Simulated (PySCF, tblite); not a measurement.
# C₅H₆N₂OS: geometry, infrared bands and NMR shifts

Aim: predict the infrared bands and NMR shifts of C₅H₆N₂OS (`CC(=O)c1snnc1C`).

Computed with tblite 0.8.0 and PySCF 2.14.0, with density-fitted response routines of our own, on a single molecule in the gas phase. Atoms are numbered from 0 throughout.

## 1. The starting structure

15 atoms, charge 0, multiplicity 1; geometry from: force field or distance geometry start.

Bonds of the start (Å): C0–C1 1.52, C1–O2 1.24, C1–C3 1.45, C3–S4 1.70, S4–N5 1.67, N5–N6 1.31, N6–C7 1.39, C7–C8 1.49, C7–C3 1.38, C0–H9 1.10, C0–H10 1.09, C0–H11 1.09, C8–H12 1.10, C8–H13 1.09, C8–H14 1.10.

## 2. Optimising the geometry with GFN2-xTB

The job: settings as JSON, then the geometry in Å.

```
{"job": {"kind": "relax", "xc": "GFN2-xTB", "basis": "xTB"}, "charge": 0, "multiplicity": 1}
C      2.544800    -0.004900    -0.132700
C      1.109000    -0.460900     0.075100
O      0.924100    -1.628100     0.457400
C      0.029100     0.472400    -0.155900
S      0.258900     2.080600    -0.652600
N     -1.376600     2.421000    -0.683700
N     -2.112700     1.392500    -0.327000
C     -1.334400     0.278200    -0.013200
C     -2.036100    -0.970500     0.403900
H      2.769700     0.823700     0.547100
H      3.219800    -0.827600     0.086200
H      2.681700     0.290200    -1.172100
H     -1.737300    -1.259800     1.420800
H     -1.815500    -1.787800    -0.290300
H     -3.129000    -0.811100     0.415000
```

The run is started by

```
$ OMP_NUM_THREADS=1 python probes_run.py task.json out
```

The driver reads the jobs from task.json and runs them one after another.

Log:

```text
step      E/eV     max force
  0    -731.43186    3.321
  1    -731.63618    2.528
  2    -731.67649    1.059
  3    -731.69259    0.353
  4    -731.70092    0.333
  5    -731.71014    0.369
  6    -731.71419    0.179
  7    -731.71626    0.111
  8    -731.71792    0.130
  9    -731.71968    0.156
 10    -731.72132    0.114
 11    -731.72254    0.072
 12    -731.72338    0.078
 13    -731.72409    0.079
 14    -731.72474    0.073
 15    -731.72523    0.055
 16    -731.72554    0.035
 17    -731.72578    0.041
 18    -731.72600    0.056
 19    -731.72621    0.049
 20    -731.72638    0.030
 21    -731.72648    0.021
 22    -731.72654    0.021
 23    -731.72658    0.014
 24    -731.72659    0.009
```

Hardware: 1 thread of Arm Neoverse V1, shared host.

Along the way:

```csv
step,energy from step 0 (eV),largest force (eV/Å)
0,0.0000,3.3211
1,-0.2043,2.5283
2,-0.2446,1.0586
3,-0.2607,0.3530
4,-0.2691,0.3327
5,-0.2783,0.3692
6,-0.2823,0.1788
7,-0.2844,0.1106
8,-0.2861,0.1302
9,-0.2878,0.1561
10,-0.2895,0.1136
11,-0.2907,0.0722
12,-0.2915,0.0782
13,-0.2922,0.0793
14,-0.2929,0.0734
15,-0.2934,0.0551
16,-0.2937,0.0355
17,-0.2939,0.0406
18,-0.2941,0.0557
19,-0.2944,0.0487
20,-0.2945,0.0304
21,-0.2946,0.0208
22,-0.2947,0.0206
23,-0.2947,0.0142
24,-0.2947,0.0093
```

Distances of close pairs at the start and the end, largest changes first:

```csv
bond,before (Å),after (Å),change (Å)
N5–N6,1.314,1.258,-0.056
N6–C7,1.395,1.342,-0.053
C1–O2,1.242,1.210,-0.032
C3–S4,1.699,1.723,+0.024
S4–N5,1.671,1.647,-0.024
C8–H14,1.105,1.086,-0.019
C1–C3,1.446,1.464,+0.018
C0–C1,1.521,1.506,-0.015
```

The final coordinates are the input of the step that follows.

## 3. Vibrational analysis with GFN2-xTB

The job: settings as JSON, then the geometry in Å.

```
{"job": {"kind": "ir", "xc": "GFN2-xTB", "basis": "xTB"}, "charge": 0, "multiplicity": 1}
C      2.501464    -0.008181    -0.128544
C      1.100070    -0.510274     0.099388
O      0.846723    -1.637165     0.460844
C      0.037433     0.466005    -0.148084
S      0.283005     2.091038    -0.664127
N     -1.339233     2.377401    -0.668910
N     -2.031408     1.384958    -0.325019
C     -1.338439     0.277241    -0.018009
C     -2.026675    -0.962872     0.402551
H      2.700693     0.841015     0.522337
H      3.214815    -0.801268     0.079292
H      2.613494     0.322216    -1.159504
H     -1.691638    -1.257318     1.395792
H     -1.774793    -1.777174    -0.274820
H     -3.099926    -0.797632     0.404902
```

Log:

```text
mode    cm-1     km/mol
  1      37.5      1.22
  2      65.1      6.40
  3     118.4      0.23
  4     140.0      7.52
  5     152.8      4.62
  6     242.4      0.06
  7     276.8      0.39
  8     385.3      0.57
  9     419.0      7.46
 10     472.7      0.66
 11     553.4     19.32
 12     587.5      3.32
 13     652.0      1.19
 14     656.9      7.07
 15     685.7     35.14
 16     816.7     33.32
 17     974.6     48.07
 18     988.1      1.44
 19     989.5     13.97
 20    1018.3      3.90
 21    1023.1     14.88
 22    1070.8     55.74
 23    1238.1     87.78
 24    1335.1     29.01
 25    1364.8     95.02
 26    1370.2     27.02
 27    1397.8     59.56
 28    1439.2      8.43
 29    1445.3     46.55
 30    1446.8     16.46
 31    1455.5     17.12
 32    1476.9    173.19
 33    1723.0    259.41
 34    3014.3      3.72
 35    3022.7      7.51
 36    3029.3      9.57
 37    3031.0      1.23
 38    3058.7      9.05
 39    3063.2      5.43
```

Hardware: 1 thread of Arm Neoverse V1, shared host.

Which atoms move in the most intense modes:

```csv
cm⁻¹,km/mol,atoms
975,48.1,"C3 21 %, C0 14 %, N6 12 %"
1071,55.7,"C3 21 %, H10 21 %, C0 14 %, N6 13 %"
1238,87.8,"C1 35 %, C7 21 %, C3 16 %, N6 11 %"
1365,95.0,"N5 27 %, N6 20 %, C7 20 %, H13 10 %"
1398,59.6,"C8 21 %, H13 20 %, H12 20 %, H14 16 %"
1445,46.5,"H12 20 %, H13 19 %, H11 14 %, H9 14 %"
1477,173.2,"C7 43 %, C3 24 %"
1723,259.4,"C1 61 %, O2 37 %"
```

## 4. Chemical shifts: PBE0/pcSseg-1

Settings changed since step 3:

```diff
@@ -1,2 +1,2 @@
-{"job": {"kind": "ir", "xc": "GFN2-xTB", "basis": "xTB"}, "charge": 0, "multiplicity": 1}
+{"job": {"kind": "nmr", "xc": "PBE0", "basis": "pcSseg-1"}, "charge": 0, "multiplicity": 1}
 C      2.501464    -0.008181    -0.128544
```

With the program's defaults for keys left out, this is: GIAO PBE0/pcSseg-1 NMR shielding, non-relativistic, gas phase.

Log:

```text
coarse grid: 13984 points
cycle   1  E = -776.1837825420  dE =  1.785e+00  |g| = 8.434e-01  |ddm| = 4.056e+00
cycle   2  E = -775.6602449950  dE =  5.235e-01  |g| = 1.793e+00  |ddm| = 3.496e+00
cycle   3  E = -776.3232971657  dE = -6.631e-01  |g| = 1.769e-01  |ddm| = 2.797e+00
cycle   4  E = -776.3291435533  dE = -5.846e-03  |g| = 7.662e-02  |ddm| = 1.913e-01
cycle   5  E = -776.3303018086  dE = -1.158e-03  |g| = 2.975e-02  |ddm| = 9.343e-02
cycle   6  E = -776.3305019430  dE = -2.001e-04  |g| = 1.101e-02  |ddm| = 4.426e-02
cycle   7  E = -776.3305302155  dE = -2.827e-05  |g| = 3.196e-03  |ddm| = 1.370e-02
cycle   8  E = -776.3305321508  dE = -1.935e-06  |g| = 1.229e-03  |ddm| = 3.376e-03
final grid: 133216 points
cycle   9  E = -776.3934653487  dE = -1.218e-05  |g| = 1.461e-02  |ddm| = 4.102e-02
cycle  10  E = -776.3933398107  dE =  1.255e-04  |g| = 2.838e-02  |ddm| = 3.908e-02
cycle  11  E = -776.3935101198  dE = -1.703e-04  |g| = 2.475e-03  |ddm| = 2.811e-02
cycle  12  E = -776.3935114526  dE = -1.333e-06  |g| = 2.586e-04  |ddm| = 2.383e-03
cycle  13  E = -776.3935114615  dE = -8.929e-09  |g| = 1.870e-04  |ddm| = 4.997e-04
cycle  14  E = -776.3935114690  dE = -7.499e-09  |g| = 6.273e-05  |ddm| = 2.537e-04
cycle  15  E = -776.3935114699  dE = -9.004e-10  |g| = 2.578e-05  |ddm| = 9.636e-05
converged SCF energy = -776.3935114699

GIAO shielding tensors (ppm)
atom      isotropic    diamagn.    paramagn.     s11        s22        s33       span
  0 C      152.296     254.781    -102.485    126.865    138.167    191.857     64.993
  1 C       -6.161     242.977    -249.137    -99.931    -20.774    102.223    202.154
  2 O     -325.494     403.708    -729.202   -964.447   -363.603    351.568   1316.014
  3 C       32.276     272.496    -240.220    -34.959     19.816    111.971    146.930
  4 S      -56.893    1058.595   -1115.488   -522.330    172.186    179.464    701.794
  5 N     -202.411     324.618    -527.029   -552.346   -190.900    136.013    688.359
  6 N     -215.632     328.040    -543.671   -589.596   -195.133    137.834    727.429
  7 C       23.560     253.422    -229.862    -38.682     10.759     98.602    137.283
  8 C      168.211     247.234     -79.023    154.464    168.424    181.747     27.283
  9 H       28.891      30.166      -1.275     25.211     29.647     31.814      6.604
 10 H       29.294      28.543       0.751     25.339     27.603     34.941      9.603
 11 H       28.888      30.163      -1.275     25.202     29.653     31.809      6.607
 12 H       28.628      29.567      -0.939     24.156     27.785     33.943      9.788
 13 H       28.621      29.573      -0.952     24.137     27.797     33.928      9.791
 14 H       28.117      27.439       0.678     23.029     26.718     34.605     11.577
```

It took 41 s on 1 thread of Arm Neoverse V1, shared host; peak memory 0.84 GiB.

The references, computed at this level on geometries of the same kind, shield at (ppm): 1H TMS 31.72, 13C TMS 186.9, 15N NH3 267.7, 17O H2O 336.1, 33S CS2 504. Their shielding less the atom's gives the shift. The references are single molecules in the gas phase, so shifts against H2O, NH3 or PH3 are not on the usual liquid scales. Atoms listed in one row are averaged.

```csv
atoms,environment,σ (ppm),δ (ppm),δ scaled to CDCl3
C1,ketone carbonyl carbon,-6.2,193.1,186.5
C7,substituted aromatic carbon next to a ring nitrogen,23.6,163.4,157.5
C3,substituted aromatic carbon next to the ring sulfur,32.3,154.6,144.6
C0,methyl carbon α to a carbonyl,152.3,34.6,31.9
C8,methyl carbon on an aromatic ring,168.2,18.7,16.3
"H12, H13, H14",hydrogen on a methyl carbon on an aromatic ring,28.46,3.26,3.18
"H9, H10, H11",hydrogen on a methyl carbon α to a carbonyl,29.02,2.69,2.64
O2,ketone oxygen,-325.5,661.6,–
S4,aromatic ring sulfur,-57,561,–
N6,pyridine-type nitrogen of an azole,-215.6,483.4,–
N5,pyridine-type nitrogen of an azole,-202.4,470.1,–
```

The scaled column applies a straight-line fit of computed shieldings to shifts measured in CDCl3, with any fitted terms for Cl, Br or S neighbours (root-mean-square error 0.16 ppm for H, 1.9 ppm for C).

Charges from the same density, by scheme (e):

```csv
atoms,Mulliken,IAO,Hirshfeld,ESP fit
C0,-0.27,-0.48,-0.13,-0.44
C1,0.27,0.38,0.15,0.55
O2,-0.35,-0.41,-0.21,-0.46
C3,-0.62,-0.25,-0.06,-0.32
S4,0.49,0.48,0.19,0.18
N5,-0.25,-0.29,-0.11,-0.15
N6,-0.22,-0.14,-0.10,-0.38
C7,0.18,0.12,0.06,0.71
C8,-0.12,-0.43,-0.12,-0.65
```

Mayer bond orders: C0–C1 1.03, C1–O2 2.00, C1–C3 0.94, C3–S4 1.23, S4–N5 1.16, N5–N6 1.51, N6–C7 1.29, C7–C8 1.10, C7–C3 1.32.

Ring of atoms C3, S4, N5, N6, C7: NICS(0) -11.1, NICS(1) -12.9, NICS(1)zz -29.5 ppm.

The fields below are evaluated on a grid from the run's orbitals.

Frontier orbitals at PBE0/pcSseg-1, with the share of their density that lies nearest to each atom:

```csv
orbital,energy (eV),lies on
HOMO,-7.75,"N5, N6 about 34 % each; S4 13 %; C7 7 %"
LUMO,-2.68,"N5 20 %; S4 17 %; C1, C3 about 14 % each"
```

ELF in a plane through or near 11 of the atoms.

Values, 10 rows by 14 columns:
```
0.00 0.00 0.00 0.00 0.00 0.00 0.00 0.00 0.00 0.00 0.00 0.00 0.00 0.00
0.00 0.00 0.00 0.00 0.00 0.05 0.04 0.03 0.65 0.39 0.00 0.00 0.00 0.00
0.00 0.00 0.00 0.00 0.19 0.89 0.78 0.43 0.74 0.52 0.04 0.01 0.00 0.00
0.00 0.00 0.00 0.00 0.04 0.81 0.67 0.53 0.74 0.47 0.94 0.59 0.00 0.00
0.00 0.00 0.04 0.38 0.50 0.03 0.62 0.37 0.35 0.68 0.16 0.01 0.00 0.00
0.00 0.00 0.17 0.56 0.71 0.86 0.88 0.47 0.58 0.87 0.95 0.99 0.33 0.00
0.00 0.00 0.95 1.00 0.56 0.38 0.62 0.62 0.17 0.62 0.57 0.84 0.06 0.00
0.00 0.00 0.02 0.27 0.01 0.81 0.88 0.67 0.01 0.09 0.04 0.01 0.00 0.00
0.00 0.00 0.00 0.00 0.00 0.02 0.03 0.00 0.00 0.00 0.00 0.00 0.00 0.00
0.00 0.00 0.00 0.00 0.00 0.00 0.00 0.00 0.00 0.00 0.00 0.00 0.00 0.00
```
The map spans 11.5 Å across and 10.4 Å up, centred on the molecule. Atoms in the plane (x, y in Å): C0 (-2.5, -0.2), C1 (-1.0, -0.6), O2 (-0.7, -1.8), C3 (-0.1, 0.5), S4 (-0.5, 2.2), N5 (1.1, 2.6), N6 (1.9, 1.6), C7 (1.3, 0.4), C8 (2.1, -0.8), H10 (-3.1, -1.1), H14 (3.2, -0.6).

On the surface of density 0.002 e/bohr³ the electrostatic potential runs from -1.45 V near N6 to 1.30 V near H9.

## 5. Results

| quantity | value |
| --- | --- |
| strongest single infrared mode (GFN2-xTB) | 1723 cm⁻¹, 259 km/mol |
| zero-point energy (GFN2-xTB) | 66.1 kcal/mol |
| 13C shifts against TMS (PBE0/pcSseg-1) | 193.1, 163.4, 154.6, 34.6, 18.7 ppm |
| 1H shifts against TMS (PBE0/pcSseg-1) | 3.26, 2.69 ppm |
| 17O shifts against H2O (PBE0/pcSseg-1) | 661.6 ppm |
| 33S shifts against CS2 (PBE0/pcSseg-1) | 561 ppm |
| 15N shifts against NH3 (PBE0/pcSseg-1) | 483.4, 470.1 ppm |
| surface potential, least and greatest | -1.45 V and 1.30 V |

Relaxing lowered the energy by 0.295 eV in 24 steps; the bonded pair that moved most is N5–N6, from 1.314 to 1.258 Å. All 39 modes are real, so the xTB geometry is a minimum. The strongest single mode, at 1723 cm⁻¹, moves mainly C1 and O2. GFN2-xTB is a fitted tight-binding method: band positions and strengths are rough. Its intensities can rank the bands wrongly. The most deshielded carbon is C1 (ketone carbonyl carbon), at 193.1 ppm: the double bond to the heteroatom, with no lone-pair donor beside it, deshields it most. The most deshielded hydrogen is H12, H13, H14 (mean) (hydrogen on a methyl carbon on an aromatic ring), at 3.26 ppm: benzylic-type position, deshielded by the ring. At PBE0/pcSseg-1: The largest span, 1316 ppm, is at O2, where the paramagnetic term is -729 ppm. NICS(1)zz of -30 ppm above the planar ring from C3 marks a diatropic (aromatic) ring current. At PBE0/pcSseg-1, counted by nearest atom on the grid, the HOMO lies on N5, N6 about 34 % each; S4 13 %, the LUMO on N5 20 %; S4 17 %.
